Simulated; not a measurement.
**LaFePO (P4/nmm): the volume at zero pressure**

Program: an electronic-structure code. Level of theory: DFT PBE+U (U_eff = 4 eV on Fe 3d), scalar-relativistic, plane waves, PAW. These are calculated values, not measurements.

### 1 The starting structure

Symmetry: P4/nmm, No. 129, tetragonal system. Conventional cell: a = 3.964 Å, b = 3.964 Å, c = 8.512 Å, α = 90.00°, β = 90.00°, γ = 90.00°. La (site symmetry 4mm) has 4 O at 2.32 Å as nearest neighbours. Around Fe (site symmetry -4m2) lie 4 P at 2.36 Å. P (site symmetry 4mm) has 4 Fe at 2.36 Å as nearest neighbours. O (site symmetry -4m2) has 4 La at 2.32 Å as nearest neighbours.

As a file:

```
La Fe P O
1.0
     3.96400    0.00000    0.00000
     0.00000    3.96400    0.00000
     0.00000    0.00000    8.51200
La Fe P O
2 2 2 2
Direct
  0.50000 0.00000 0.14154
  0.00000 0.50000 0.85846
  0.00000 0.00000 0.50000
  0.50000 0.50000 0.50000
  0.50000 0.00000 0.65120
  0.00000 0.50000 0.34880
  0.00000 0.00000 0.00000
  0.50000 0.50000 0.00000
```

The moments start at Fe 4.00 μB.

### 2 First run, at the start cell

The input, input.yaml:

```yaml
crystal:
  lattice:
    - [3.964, 0.0, 0.0]
    - [0.0, 3.964, 0.0]
    - [0.0, 0.0, 8.512]
  atoms:
    - { symbol: La, position: [0.5, 0.0, 0.14154] }
    - { symbol: La, position: [0.0, 0.5, 0.85846] }
    - { symbol: Fe, position: [0.0, 0.0, 0.5], spin: 4.0 }
    - { symbol: Fe, position: [0.5, 0.5, 0.5], spin: 4.0 }
    - { symbol: P, position: [0.5, 0.0, 0.6512] }
    - { symbol: P, position: [0.0, 0.5, 0.3488] }
    - { symbol: O, position: [0.0, 0.0, 0.0] }
    - { symbol: O, position: [0.5, 0.5, 0.0] }
basis:
  ecutwfc: 420
  ecutrho_ratio: 4
kpoints:
  mp_grid: { grid: [4, 4, 2] }
hamiltonian:
  xc: pbe
  hubbard: { sites: [{ species: Fe, l: d, u_eff: 4.0 }] }
scf:
  occupations: { method: gaussian, width: 0.05 }
output:
  forces: true
  stress: true
  eigenvalues: true
  populations: true
  hubbard: { sites: [{ species: La, l: f }, { species: Fe, l: d }] }
magnetization:
  spin_polarized: true
```

Command:

```
$ dft run input.yaml --threads 4 --pin off --max-ram 10240MiB --backend cpu --events-out ev --progress --plain --runs-dir out
```

**Question.** How long does this run take on 4 threads of Arm Neoverse V2, shared host, and how much memory does it need?

About 1.8 min, with a peak of 1.2 GiB.
